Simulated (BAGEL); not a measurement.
# UHF/STO-3G (density fitting with qzvpp-jkfit) run of SiCl3O (SMILES [O][Si](Cl)(Cl)Cl)

Aim: the electronic atomisation energy of SiCl3O at UHF/STO-3G (density fitting with qzvpp-jkfit), from 4 runs. 

Program for the calculation: BAGEL 1.2.2.

12 further runs of the same task are left out: 4 that didn't finish, 8 set aside as unsound or not needed.

## (1) Starting point

SiCl3O has 5 atoms, charge 0, and is taken as a doublet. As SMILES, `[O][Si](Cl)(Cl)Cl`. The shape is that of a PBE0-D4/def2-TZVP optimisation.

Bond lengths: O1–Si2 1.645 Å, Si2–Cl3 2.018 Å, Si2–Cl4 2.020 Å, Si2–Cl5 2.018 Å. Angles: O1–Si2–Cl3 111.8°, O1–Si2–Cl4 100.7°, O1–Si2–Cl5 111.8°, Cl3–Si2–Cl4 111.9°, Cl3–Si2–Cl5 108.6°, Cl4–Si2–Cl5 111.9°.

## (2) The energy at UHF/STO-3G (density fitting with qzvpp-jkfit)

File calc.json:

```json
{ "bagel": [

{
  "title": "molecule",
  "basis": "sto-3g",
  "df_basis": "qzvpp-jkfit",
  "angstrom": true,
  "geometry": [
    { "atom": "O", "xyz": [       0.815000,      -1.070800,       1.039300 ] },
    { "atom": "Si", "xyz": [       0.038600,      -0.018800,       0.041000 ] },
    { "atom": "Cl", "xyz": [      -1.536500,       0.855600,       0.950500 ] },
    { "atom": "Cl", "xyz": [      -0.542800,      -1.265500,      -1.438700 ] },
    { "atom": "Cl", "xyz": [       1.275600,       1.425900,      -0.633600 ] }
  ]
},

{ "title": "uhf", "nopen": 1 },

{ "title": "print", "file": "orbitals.molden", "orbitals": true }

]}
```

Run with:

```bash
BAGEL_NUM_THREADS=1 BAGEL calc.json > calc.out
```

Output:

```text
* using 1 threads per process

  ===============================================================
  ===============================================================

  *** Geometry ***

  { "atom" : "O", "xyz" : [      1.540127,     -2.023519,      1.963992 ] },
  { "atom" : "Si", "xyz" : [      0.072943,     -0.035527,      0.077479 ] },
  { "atom" : "Cl", "xyz" : [     -2.903564,      1.616850,      1.796185 ] },
  { "atom" : "Cl", "xyz" : [     -1.025743,     -2.391448,     -2.718749 ] },
  { "atom" : "Cl", "xyz" : [      2.410535,      2.694560,     -1.197330 ] },

  Number of auxiliary basis functions:      589

  Since a DF basis is specified, we compute 2- and 3-index integrals:
    o Being stored without compression. Storage requirement is 0.008 GB

  Number of basis functions:       41
  Number of electrons      :       73

    * METHOD: MOLECULE                             0.31

  *** Open-shell HF ***

  === Nuclear Repulsion ===
   433.9970723956

      * DIIS with orbital gradients will be used.

  === UHF iteration (sto-3g) ===
      0      -1723.19204116          0.02521762           0.15
      1      -1723.32473074          0.00537266           0.14
      2      -1723.33053709          0.00123351           0.14
      3      -1723.33097053          0.00031771           0.13
      4      -1723.33108103          0.00006954           0.13
      5      -1723.33110323          0.00004194           0.13
      6      -1723.33111056          0.00002218           0.13
      7      -1723.33111014          0.00000499           0.14
      8      -1723.33111073          0.00000173           0.14
      9      -1723.33111118          0.00000067           0.16
     10      -1723.33111131          0.00000034           0.14
     11      -1723.33111135          0.00000013           0.14
     12      -1723.33111135          0.00000007           0.14
     13      -1723.33111135          0.00000006           0.13
     14      -1723.33111135          0.00000006           0.14
     15      -1723.33111135          0.00000006           0.14
     16      -1723.33111135          0.00000005           0.14
     17      -1723.33111135          0.00000005           0.14
     18      -1723.33111135          0.00000005           0.14
     19      -1723.33111135          0.00000004           0.14
     20      -1723.33111135          0.00000001           0.14
     21      -1723.33111135          0.00000001           0.13
    * SCF iteration converged.

    * S^2 (UHF) is 0.7550

    * Permanent dipole moment:
           (   -0.203070,     0.151290,    -0.305487) a.u.

    * METHOD: UHF                                  3.20

    * METHOD: PRINT                                0.01

  ===============================================================
```

Wall time 4.2 s (1 thread of AMD EPYC 7R43 (Zen 3), shared host); peak memory 0.086 GiB.

## (3) The Cl atom at the same level

File calc.json:

```json
{ "bagel": [

{
  "title": "molecule",
  "basis": "sto-3g",
  "df_basis": "qzvpp-jkfit",
  "angstrom": true,
  "geometry": [
    { "atom": "Cl", "xyz": [    0.000000,    0.000000,    0.000000 ] }
  ]
},
{
  "title": "uhf",
  "nopen": 1
},
{
  "title": "print",
  "file": "orbitals.molden",
  "orbitals": true
}

]}
```

Run the same way, it converges to -454.54245 Eh (log not shown).

## (4) The O atom at the same level

File input.json:

```json
{ "bagel" : [

{
  "title" : "molecule",
  "basis" : "sto-3g",
  "df_basis" : "qzvpp-jkfit",
  "angstrom" : true,
  "geometry" : [
    { "atom" : "O", "xyz" : [    0.000000,    0.000000,    0.000000 ] }
  ]
},
{
  "title" : "uhf",
  "charge" : 0,
  "nopen" : 2
},
{
  "title" : "print",
  "file" : "orbitals.molden",
  "orbitals" : true
}

]}
```

Run with:

```bash
BAGEL_NUM_THREADS=1 BAGEL input.json > input.out
```

Output:

```text
* using 1 threads per process

  ===============================================================
  ===============================================================

  *** Geometry ***

  { "atom" : "O", "xyz" : [      0.000000,      0.000000,      0.000000 ] },

  Number of auxiliary basis functions:       77

  Since a DF basis is specified, we compute 2- and 3-index integrals:
    o Being stored without compression. Storage requirement is 0.000 GB

  Number of basis functions:        5
  Number of electrons      :        8

    * METHOD: MOLECULE                             0.01

  *** Open-shell HF ***

  === Nuclear Repulsion ===
     0.0000000000

      * DIIS with orbital gradients will be used.

  === UHF iteration (sto-3g) ===
      0        -73.80421832          0.00000000           0.00
    * SCF iteration converged.

    * S^2 (UHF) is 2.0000

    * Permanent dipole moment:
           (   -0.000000,     0.000000,     0.000000) a.u.

    * METHOD: UHF                                  0.01

    * METHOD: PRINT                                0.00

  ===============================================================
```

Run time: 0.42 s. Hardware: 1 thread of AMD EPYC 7R43 (Zen 3), shared host; peak memory 0.077 GiB.

## (5) The Si atom at the same level

File input.json:

```json
{ "bagel": [

{
  "title": "molecule",
  "basis": "sto-3g",
  "df_basis": "qzvpp-jkfit",
  "angstrom": true,
  "geometry": [
    { "atom": "Si", "xyz": [    0.000000,    0.000000,    0.000000 ] }
  ]
},
{ "title": "uhf", "nopen": 2 },
{ "title": "print", "file": "orbitals.molden", "orbitals": true }

]}
```

Run the same way, it converges to -285.46647 Eh (log not shown).

## (6) What came out

At UHF/STO-3G (density fitting with qzvpp-jkfit):

| quantity | value |
| --- | --- |
| molecule: total energy | -1723.33111 Eh |
| molecule: dipole moment | 1.01 D |
| molecule: ⟨S²⟩ | 0.755 |
| Cl atom: total energy | -454.54245 Eh |
| Cl atom: dipole moment | 0.00 D |
| Cl atom: ⟨S²⟩ | 0.750 |
| O atom: total energy | -73.80422 Eh |
| O atom: dipole moment | 0.00 D |
| O atom: ⟨S²⟩ | 2.000 |
| Si atom: total energy | -285.46647 Eh |
| Si atom: dipole moment | 0.00 D |
| Si atom: ⟨S²⟩ | 2.000 |
| electronic atomisation energy | 11.785 eV |

What this shows: Taking the molecule apart into free atoms costs 11.78 eV (272 kcal/mol), before zero-point energy and without spin-orbit coupling. Hartree–Fock lacks the correlation of the bonding pairs, which as a rule makes this value much too low; in minimal bases other errors can mask that. In a minimal basis such a difference can be off by several eV, whatever the method.
